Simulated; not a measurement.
# NiS: the cost of one run

Computed with an electronic-structure code (DFT PBEsol, scalar-relativistic, plane waves, PAW, unless a step's input says otherwise).

9 further runs of the same task are left out: 2 that didn't finish, 7 set aside as unsound or not needed.

## Step 1: The system as given

The structure is hexagonal, space group P6_3mc (No. 186). The conventional cell has a = 3.446 Å, b = 3.446 Å, c = 5.405 Å, α = 90.00°, β = 90.00°, γ = 120.00°. Ni (site symmetry 3m) has 6 S at 2.33 to 2.48 Å as nearest neighbours. S (site symmetry 3m) has 6 Ni at 2.33 to 2.48 Å as nearest neighbours.

Structure file:

```
CELL_PARAMETERS angstrom
3.44560 0.00000 0.00000
-1.72280 2.98398 0.00000
0.00000 0.00000 5.40500
ATOMIC_POSITIONS crystal
Ni 0.00000 0.00000 0.00000
Ni 0.00000 0.00000 0.50000
S 0.33333 0.66667 0.27500
S 0.66667 0.33333 0.77500
```

The structure comes from the Crystallography Open Database.

## Step 6: The grid

The energy is mapped over volume and a fixed ferromagnetic moment.

The axes are (1) volume per atom: 5 values from 11.21 to 14.27 Å³; (2) total spin moment of the cell, held fixed: 7 values from 0.00 to 2.00 μB.

Nothing else is relaxed (shape and fractional coordinates fixed). Points are written as (first, second).

(The set-up runs are not shown.)

## Step 7: The run at (14.27 Å³, 2.00 μB)

The input, input.yaml:

```yaml
crystal:
  lattice:
    - [3.536666664, 0.0, 0.0]
    - [-1.768333332, 3.0628431757, 0.0]
    - [0.0, 0.0, 5.2683396136]
  atoms:
    - { symbol: Ni, position: [0.0, 0.0, 0.0124034915], spin: 1.0 }
    - { symbol: Ni, position: [0.0, 0.0, 0.5124034915], spin: 1.0 }
    - { symbol: S, position: [0.3333333333, 0.6666666667, 0.2625965085] }
    - { symbol: S, position: [0.6666666667, 0.3333333333, 0.7625965085] }
basis:
  ecutwfc: 520.0
kpoints:
  mp_grid: { grid: [15, 15, 10] }
hamiltonian:
  xc: pbesol
  pseudopotentials: { kind: paw }
scf:
  occupations: { method: gaussian, width: 0.15 }
  lower_state_search: "off"
output:
  forces: true
  stress: true
  eigenvalues: true
  populations: true
magnetization:
  spin_polarized: true
  initial_magnetization: 2.0
  spin_locking: { lock_magnetization: hard }
```

Started as:

```bash
> dft run input.yaml --threads 4 --pin off --max-ram 8192MiB --backend cpu --events-out ev --progress --plain --runs-dir out
```

**Question.** How long does this run take on 4 threads of Arm Neoverse N1, shared host, and how much memory does it need?

About 44 s, with a peak of 0.78 GiB.
